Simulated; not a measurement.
# C2H6BN: two geometries relaxed, part 2 of 2

Aim: relax the geometries before and after the reaction (insertion), and see whether they are two minima and how far apart in energy. Meant to form: B1–N5, H2–C6; to break: B1–H2. The start is a guess near the saddle point, from which both ends are pulled out.

UKS LDA/def2-SVP.

### Step 5. Pulling towards end B

Springs on the bonds that form and break draw the guess towards this end; the thresholds are loose.

File input.yaml:

```yaml
crystal:
  periodic: [false, false, false]
  atoms:
    - { symbol: B, position_ang: [0.0218, -1.6373, 0.1058] }
    - { symbol: H, position_ang: [-0.8493, -0.7227, 0.134] }
    - { symbol: H, position_ang: [0.1199, -2.1273, 1.1645] }
    - { symbol: H, position_ang: [-0.0721, -2.2464, -0.8904] }
    - { symbol: "N", position_ang: [1.3528, -0.5458, -0.0788] }
    - { symbol: C, position_ang: [0.3953, 0.1651, -0.0398] }
    - { symbol: C, position_ang: [-0.1429, 1.5198, -0.09] }
    - { symbol: H, position_ang: [-0.6269, 1.7661, 0.8565] }
    - { symbol: H, position_ang: [-0.8763, 1.6115, -0.8914] }
    - { symbol: H, position_ang: [0.6778, 2.217, -0.2706] }
magnetization:
  spin_polarized: true
basis:
  gaussian: { orbitals: def2-SVP }
hamiltonian:
  xc: lda
relax:
  f_tol: 0.15
  max_steps: 25
  restrain:
    - { distance: [0, 4], at: 1.55, k: 30.0 }
    - { distance: [1, 5], at: 1.07, k: 30.0 }
    - { distance: [0, 1], at: 2.45, k: 30.0 }
```

On the command line:

```bash
$ dft run input.yaml --threads 2 --pin off --max-ram 3072MiB --backend cpu --events-out ev --progress --plain --runs-dir out
```

Standard output:

```text
Warning: RAYON_NUM_THREADS=2 ignored (pool sized by the plan → 2); use --threads N
The last accepted step is kept in <dir> (removed where the run ends without a failure and the disk answers)
Engine: dft, x86_64-unknown-linux-gnu
Functional definition: SPW92
  exchange = slater_x
  correlation = pw_c
990 factors; their error is unknown
mean field evaluation 1: about -4284.6409 eV, gradient 3.9e1 eV
mean field evaluation 2: about -4272.7482 eV, gradient 6.2e1 eV
mean field evaluation 4: about -4292.4351 eV, gradient 2.7e0 eV
mean field evaluation 8: about -4292.4776 eV, gradient 1.1e-1 eV
mean field evaluation 16: about -4292.4381 eV, gradient 1.0e-4 eV
mean field -4292.43807788 eV, -157.7441898430 hartree, gradient 2.2e-5 eV, S^2 0.000000; 0 other end points of the search recorded, 0 dependent functions left out
the calculation of the forces begins
reference -4292.43811106 eV, -157.7441910623 hartree; 15, 15 occupied and 71, 71 virtual orbitals, 990 factors
relax step   1: F+E_penalty+E_count = -4292.43807788 eV  Δ(F+E_penalty+E_count) = +0.000e0 eV  max|allowed force component| = 1.740e0 eV/Å  E_restraint = 24.90820125 eV  max|allowed force component, restraints' pulls added| = 3.410e1 eV/Å  Δτ_max = 0.0000 Å  (29 SCF iters, accepted)
  distance B 0 - N 4 = 1.7312 Å
  distance H 1 - C 5 = 1.5386 Å
  distance B 0 - H 1 = 1.2634 Å
these checks for a lower state are left out or cut short: starts, cluster_reference, orbital_swaps, neighbouring_geometries, increment
990 factors; their error is unknown
mean field -4292.39066985 eV, -157.7424476302 hartree, gradient 2.5e-5 eV, S^2 0.000000; 0 other end points of the search recorded, 0 dependent functions left out
the calculation of the forces begins
reference -4292.39070239 eV, -157.7424488261 hartree; 15, 15 occupied and 71, 71 virtual orbitals, 990 factors
relax step   2: F+E_penalty+E_count = -4292.39066985 eV  Δ(F+E_penalty+E_count) = +4.741e-2 eV  max|allowed force component| = 3.144e0 eV/Å  E_restraint = 12.93513680 eV  max|allowed force component, restraints' pulls added| = 2.308e1 eV/Å  Δτ_max = 0.1948 Å  (36 SCF iters, accepted)
  distance B 0 - N 4 = 1.6567 Å
  distance H 1 - C 5 = 1.4163 Å
  distance B 0 - H 1 = 1.5950 Å
these checks for a lower state are left out or cut short: starts, cluster_reference, orbital_swaps, neighbouring_geometries, increment
990 factors; their error is unknown
mean field evaluation 32: about -4292.4100 eV, gradient 1.4e-3 eV
mean field -4292.41004272 eV, -157.7431595698 hartree, gradient 2.6e-5 eV, S^2 0.000000; 0 other end points of the search recorded, 0 dependent functions left out
the calculation of the forces begins
reference -4292.41007458 eV, -157.7431607409 hartree; 15, 15 occupied and 71, 71 virtual orbitals, 990 factors
relax step   3: F+E_penalty+E_count = -4292.41004272 eV  Δ(F+E_penalty+E_count) = -1.937e-2 eV  max|allowed force component| = 2.835e0 eV/Å  E_restraint = 4.63255000 eV  max|allowed force component, restraints' pulls added| = 1.309e1 eV/Å  Δτ_max = 0.1949 Å  (35 SCF iters, accepted)
  distance B 0 - N 4 = 1.5936 Å
  distance H 1 - C 5 = 1.2764 Å
  distance B 0 - H 1 = 1.9358 Å
these checks for a lower state are left out or cut short: starts, cluster_reference, orbital_swaps, neighbouring_geometries, increment
990 factors; their error is unknown
mean field -4292.32830517 eV, -157.7401557705 hartree, gradient 2.5e-5 eV, S^2 0.000000; 0 other end points of the search recorded, 0 dependent functions left out
the calculation of the forces begins
reference -4292.32833712 eV, -157.7401569446 hartree; 15, 15 occupied and 71, 71 virtual orbitals, 990 factors
relax step   4: F+E_penalty+E_count = -4292.32830517 eV  Δ(F+E_penalty+E_count) = +8.174e-2 eV  max|allowed force component| = 3.031e0 eV/Å  E_restraint = 0.71693634 eV  max|allowed force component, restraints' pulls added| = 4.085e0 eV/Å  Δτ_max = 0.1949 Å  (35 SCF iters, accepted)
  distance B 0 - N 4 = 1.5512 Å
  distance H 1 - C 5 = 1.1455 Å
  distance B 0 - H 1 = 2.2448 Å
these checks for a lower state are left out or cut short: starts, cluster_reference, orbital_swaps, neighbouring_geometries, increment
990 factors; their error is unknown
mean field -4292.69296873 eV, -157.7535569090 hartree, gradient 1.9e-5 eV, S^2 0.000000; 0 other end points of the search recorded, 0 dependent functions left out
the calculation of the forces begins
reference -4292.69300114 eV, -157.7535581000 hartree; 15, 15 occupied and 71, 71 virtual orbitals, 990 factors
relax step   5: F+E_penalty+E_count = -4292.69296873 eV  Δ(F+E_penalty+E_count) = -3.647e-1 eV  max|allowed force component| = 2.554e0 eV/Å  E_restraint = 0.06066174 eV  max|allowed force component, restraints' pulls added| = 1.960e0 eV/Å  Δτ_max = 0.1932 Å  (36 SCF iters, accepted)
  distance B 0 - N 4 = 1.5240 Å
  distance H 1 - C 5 = 1.1016 Å
  distance B 0 - H 1 = 2.4013 Å
these checks for a lower state are left out or cut short: starts, cluster_reference, orbital_swaps, neighbouring_geometries, increment
990 factors; their error is unknown
mean field -4293.19305629 eV, -157.7719347879 hartree, gradient 1.6e-5 eV, S^2 0.000000; 0 other end points of the search recorded, 0 dependent functions left out
the calculation of the forces begins
reference -4293.19308875 eV, -157.7719359808 hartree; 15, 15 occupied and 71, 71 virtual orbitals, 990 factors
relax step   6: F+E_penalty+E_count = -4293.19305629 eV  Δ(F+E_penalty+E_count) = -5.001e-1 eV  max|allowed force component| = 2.134e0 eV/Å  E_restraint = 0.06057367 eV  max|allowed force component, restraints' pulls added| = 1.648e0 eV/Å  Δτ_max = 0.1998 Å  (36 SCF iters, accepted)
  distance B 0 - N 4 = 1.4994 Å
  distance H 1 - C 5 = 1.1043 Å
  distance B 0 - H 1 = 2.4325 Å
these checks for a lower state are left out or cut short: starts, cluster_reference, orbital_swaps, neighbouring_geometries, increment
990 factors; their error is unknown
mean field evaluation 64: about -4293.4360 eV, gradient 1.2e-3 eV
mean field -4293.43601006 eV, -157.7808631741 hartree, gradient 1.9e-5 eV, S^2 0.000000; 0 other end points of the search recorded, 0 dependent functions left out
the calculation of the forces begins
reference -4293.43604331 eV, -157.7808643960 hartree; 15, 15 occupied and 71, 71 virtual orbitals, 990 factors
relax step   7: F+E_penalty+E_count = -4293.43601006 eV  Δ(F+E_penalty+E_count) = -2.430e-1 eV  max|allowed force component| = 2.736e0 eV/Å  E_restraint = 0.11631717 eV  max|allowed force component, restraints' pulls added| = 1.967e0 eV/Å  Δτ_max = 0.1938 Å  (35 SCF iters, accepted)
  distance B 0 - N 4 = 1.4894 Å
  distance H 1 - C 5 = 1.1212 Å
  distance B 0 - H 1 = 2.4883 Å
these checks for a lower state are left out or cut short: starts, cluster_reference, orbital_swaps, neighbouring_geometries, increment
990 factors; their error is unknown
mean field -4293.57563380 eV, -157.7859942522 hartree, gradient 1.2e-5 eV, S^2 0.000000; 0 other end points of the search recorded, 0 dependent functions left out
the calculation of the forces begins
reference -4293.57566757 eV, -157.7859954929 hartree; 15, 15 occupied and 71, 71 virtual orbitals, 990 factors
relax step   8: F+E_penalty+E_count = -4293.57563380 eV  Δ(F+E_penalty+E_count) = -1.396e-1 eV  max|allowed force component| = 2.874e0 eV/Å  E_restraint = 0.12894743 eV  max|allowed force component, restraints' pulls added| = 1.102e0 eV/Å  Δτ_max = 0.0995 Å  (30 SCF iters, accepted)
  distance B 0 - N 4 = 1.4692 Å
  distance H 1 - C 5 = 1.0979 Å
  distance B 0 - H 1 = 2.4858 Å
these checks for a lower state are left out or cut short: starts, cluster_reference, orbital_swaps, neighbouring_geometries, increment
990 factors; their error is unknown
mean field -4293.64412578 eV, -157.7885112860 hartree, gradient 1.9e-5 eV, S^2 0.000000; 0 other end points of the search recorded, 0 dependent functions left out
the calculation of the forces begins
reference -4293.64415956 eV, -157.7885125271 hartree; 15, 15 occupied and 71, 71 virtual orbitals, 990 factors
relax step   9: F+E_penalty+E_count = -4293.64412578 eV  Δ(F+E_penalty+E_count) = -6.849e-2 eV  max|allowed force component| = 2.992e0 eV/Å  E_restraint = 0.15955383 eV  max|allowed force component, restraints' pulls added| = 2.464e-1 eV/Å  Δτ_max = 0.0738 Å  (31 SCF iters, accepted)
  distance B 0 - N 4 = 1.4566 Å
  distance H 1 - C 5 = 1.0873 Å
  distance B 0 - H 1 = 2.4903 Å
these checks for a lower state are left out or cut short: starts, cluster_reference, orbital_swaps, neighbouring_geometries, increment
990 factors; their error is unknown
mean field -4293.64557367 eV, -157.7885644949 hartree, gradient 1.8e-5 eV, S^2 0.000000; 0 other end points of the search recorded, 0 dependent functions left out
the calculation of the forces begins
reference -4293.64560753 eV, -157.7885657392 hartree; 15, 15 occupied and 71, 71 virtual orbitals, 990 factors
relax step  10: F+E_penalty+E_count = -4293.64557367 eV  Δ(F+E_penalty+E_count) = -1.448e-3 eV  max|allowed force component| = 2.295e0 eV/Å  E_restraint = 0.15944737 eV  max|allowed force component, restraints' pulls added| = 5.187e-1 eV/Å  Δτ_max = 0.0599 Å  (31 SCF iters, accepted)
  distance B 0 - N 4 = 1.4555 Å
  distance H 1 - C 5 = 1.0869 Å
  distance B 0 - H 1 = 2.4875 Å
these checks for a lower state are left out or cut short: starts, cluster_reference, orbital_swaps, neighbouring_geometries, increment
990 factors; their error is unknown
mean field -4293.64147076 eV, -157.7884137155 hartree, gradient 1.1e-5 eV, S^2 0.000000; 0 other end points of the search recorded, 0 dependent functions left out
the calculation of the forces begins
reference -4293.64150455 eV, -157.7884149575 hartree; 15, 15 occupied and 71, 71 virtual orbitals, 990 factors
relax step  11: F+E_penalty+E_count = -4293.64147076 eV  Δ(F+E_penalty+E_count) = +4.103e-3 eV  max|allowed force component| = 2.738e0 eV/Å  E_restraint = 0.15206747 eV  max|allowed force component, restraints' pulls added| = 9.407e-2 eV/Å  Δτ_max = 0.0272 Å  (32 SCF iters, accepted)
  distance B 0 - N 4 = 1.4588 Å
  distance H 1 - C 5 = 1.0891 Å
  distance B 0 - H 1 = 2.4882 Å
990 factors; their error is unknown
mean field evaluation 96: about -4293.6415 eV, gradient 1.6e-5 eV
mean field -4293.64147076 eV, -157.7884137155 hartree, gradient 1.6e-5 eV, S^2 0.000000; 1 other end points of the search recorded, 0 dependent functions left out
the calculation of the forces begins
reference -4293.64150455 eV, -157.7884149575 hartree; 15, 15 occupied and 71, 71 virtual orbitals, 990 factors
Total energy: -4293.64150455 eV, -157.7884149575 hartree
Atom 0 at     0.483996    -2.047221     0.085502 Å, force     1.167740     1.972786    -0.254476 eV/Å
Atom 1 at    -1.243442    -0.257278     0.141431 Å, force    -1.284833     0.557750     0.092946 eV/Å
Atom 2 at     0.554370    -2.563093     1.188443 Å, force     0.000151    -0.023561     0.042728 eV/Å
Atom 3 at     0.356646    -2.704377    -0.934204 Å, force    -0.012843    -0.029726    -0.034198 eV/Å
Atom 4 at     0.676222    -0.605719    -0.029768 Å, force    -0.367497    -2.737981     0.220328 eV/Å
Atom 5 at    -0.277016     0.227919     0.011644 Å, force     0.488867     0.232964    -0.065785 eV/Å
Atom 6 at    -0.151449     1.693652    -0.096270 Å, force     0.001329     0.037699    -0.003364 eV/Å
Atom 7 at    -0.549158     2.193155     0.814216 Å, force     0.006877    -0.002173     0.047997 eV/Å
Atom 8 at    -0.760542     2.083738    -0.940771 Å, force     0.000877    -0.009644    -0.047676 eV/Å
Atom 9 at     0.910474     1.979223    -0.240423 Å, force    -0.000668     0.001885     0.001501 eV/Å
Dipole moment:    -0.309996     0.332078     0.010980 e Å
```

Wall time 7.8 s (2 threads of INTEL XEON PLATINUM 8581C at 2.10GHz (Emerald Rapids), shared host); peak memory 0.15 GiB.

Step by step:

```csv
step,energy from step 1 (eV),largest force component (eV/Å)
1,0.0000,1.7396
2,0.0474,3.1438
3,0.0280,2.8351
4,0.1098,3.0306
5,-0.2549,2.5541
6,-0.7550,2.1337
7,-0.9979,2.7359
8,-1.1376,2.8743
9,-1.2060,2.9922
10,-1.2075,2.2951
11,-1.2034,2.7380
```

Step 1 is the start. Energies and forces in the table leave out the springs, which the log lists apart; the run stops on the force with the springs' pull added.

After: Bond lengths: B1–H3 1.220 Å, B1–H4 1.220 Å, B1–N5 1.459 Å, H2–C6 1.089 Å, N5–C6 1.267 Å, C6–C7 1.475 Å, C7–H8 1.112 Å, C7–H9 1.112 Å, C7–H10 1.109 Å. Angles: H3–B1–H4 122.3°, H3–B1–N5 118.8°, H4–B1–N5 118.7°, B1–N5–C6 123.3°, H2–C6–N5 112.2°, H2–C6–C7 121.8°, N5–C6–C7 126.0°, C6–C7–H8 110.9°, C6–C7–H9 110.9°, C6–C7–H10 110.3°, H8–C7–H9 105.6°, H8–C7–H10 109.5°, H9–C7–H10 109.6°.

Pairs that crossed the distance rule for bonds on the way: came closer H2–C6; moved apart B1–H2, B1–C6.

### Step 6. End point B

It starts where the restrained run ended.

File input.yaml:

```yaml
crystal:
  periodic: [false, false, false]
  atoms:
    - { symbol: B, position_ang: [0.483996, -2.047221, 0.085502] }
    - { symbol: H, position_ang: [-1.243442, -0.257278, 0.141431] }
    - { symbol: H, position_ang: [0.55437, -2.563093, 1.188443] }
    - { symbol: H, position_ang: [0.356646, -2.704377, -0.934204] }
    - { symbol: "N", position_ang: [0.676222, -0.605719, -0.029768] }
    - { symbol: C, position_ang: [-0.277016, 0.227919, 0.011644] }
    - { symbol: C, position_ang: [-0.151449, 1.693652, -0.09627] }
    - { symbol: H, position_ang: [-0.549158, 2.193155, 0.814216] }
    - { symbol: H, position_ang: [-0.760542, 2.083738, -0.940771] }
    - { symbol: H, position_ang: [0.910474, 1.979223, -0.240423] }
magnetization:
  spin_polarized: true
basis:
  gaussian: { orbitals: def2-SVP }
hamiltonian:
  xc: lda
relax:
  f_tol: 0.03
  max_steps: 50
```

On the command line:

```bash
$ dft run input.yaml --threads 2 --pin off --max-ram 3072MiB --backend cpu --events-out ev --progress --plain --runs-dir out
```

Standard output (excerpt; [...] marks lines left out):

```text
Warning: RAYON_NUM_THREADS=2 ignored (pool sized by the plan → 2); use --threads N
[...]
[... 1 set-up line as earlier in the session ...]
[...]
990 factors; their error is unknown
[...]
mean field -4293.64147208 eV, -157.7884137642 hartree, gradient 6.1e-6 eV, S^2 0.000000; 0 other end points of the search recorded, 0 dependent functions left out
[...]
reference -4293.64150586 eV, -157.7884150054 hartree; 15, 15 occupied and 71, 71 virtual orbitals, 990 factors
relax step   1: F+E_penalty+E_count = -4293.64147208 eV  Δ(F+E_penalty+E_count) = +0.000e0 eV  max|allowed force component| = 2.738e0 eV/Å  Δτ_max = 0.0000 Å  (30 SCF iters, accepted)
[...]
relax step   3: F+E_penalty+E_count = -4294.11805122 eV  Δ(F+E_penalty+E_count) = -2.070e-1 eV  max|allowed force component| = 1.929e0 eV/Å  Δτ_max = 0.1943 Å  (30 SCF iters, accepted)
[...]
Total energy: -4294.46230207 eV, -157.8185787100 hartree
Atom 0 at     0.627318    -1.998978     0.065962 Å, force     0.000046    -0.000674    -0.000043 eV/Å
Atom 1 at    -1.813092     0.210644     0.174767 Å, force    -0.000138     0.001697    -0.001570 eV/Å
Atom 2 at     1.041321    -2.440394     1.127917 Å, force     0.003525    -0.000723     0.002431 eV/Å
Atom 3 at     0.823756    -2.577950    -0.992434 Å, force     0.000097    -0.002707    -0.002554 eV/Å
Atom 4 at    -0.065810    -0.843259     0.062132 Å, force    -0.005117     0.015132    -0.000197 eV/Å
Atom 5 at    -0.700866     0.238067     0.057210 Å, force    -0.000467    -0.010955    -0.000234 eV/Å
Atom 6 at    -0.087002     1.581710    -0.094892 Å, force     0.004472    -0.001922     0.002276 eV/Å
Atom 7 at    -0.326542     2.218868     0.785602 Å, force     0.000281     0.001162     0.000147 eV/Å
Atom 8 at    -0.512390     2.104096    -0.980737 Å, force    -0.000081     0.000102    -0.000664 eV/Å
Atom 9 at     1.013408     1.507195    -0.205728 Å, force    -0.002619    -0.001113     0.000406 eV/Å
Dipole moment:    -0.233929     0.557578    -0.012193 e Å
```

Wall time 6 s (2 threads of INTEL XEON PLATINUM 8581C at 2.10GHz (Emerald Rapids), shared host); peak memory 0.15 GiB.

The steps of the relaxation:

```csv
step,energy from step 1 (eV),largest force component (eV/Å)
1,0.0000,2.7380
2,-0.2695,1.5208
3,-0.4766,1.9286
4,-0.6549,1.1528
5,-0.7616,0.8028
6,-0.7984,0.6989
7,-0.8175,0.2588
8,-0.8207,0.0369
9,-0.8208,0.0151
```

Step 1 is the start.

After: Bond lengths: B1–H3 1.222 Å, B1–H4 1.222 Å, B1–N5 1.348 Å, H2–C6 1.119 Å, N5–C6 1.254 Å, C6–C7 1.485 Å, C7–H8 1.113 Å, C7–H9 1.113 Å, C7–H10 1.108 Å. Angles: H3–B1–H4 121.8°, H3–B1–N5 119.1°, H4–B1–N5 119.1°, B1–N5–C6 179.5°, H2–C6–N5 118.8°, H2–C6–C7 116.4°, N5–C6–C7 124.8°, C6–C7–H8 110.4°, C6–C7–H9 110.4°, C6–C7–H10 111.1°, H8–C7–H9 106.2°, H8–C7–H10 109.3°, H9–C7–H10 109.4°.

### Step 7. Summary of results

This closing draws on all 2 parts.

```
                           quantity                     value
                              end A  25 moves, 2.756 eV lower
                              end B   8 moves, 0.821 eV lower
largest difference between the ends                    0.01 Å
            end B relative to end A                 -0.000 eV
```

In words: Both starts fell into the same minimum (no atom differs by more than 0.01 Å), so from this start no second minimum was found and no band was run; another arrangement could still be one.
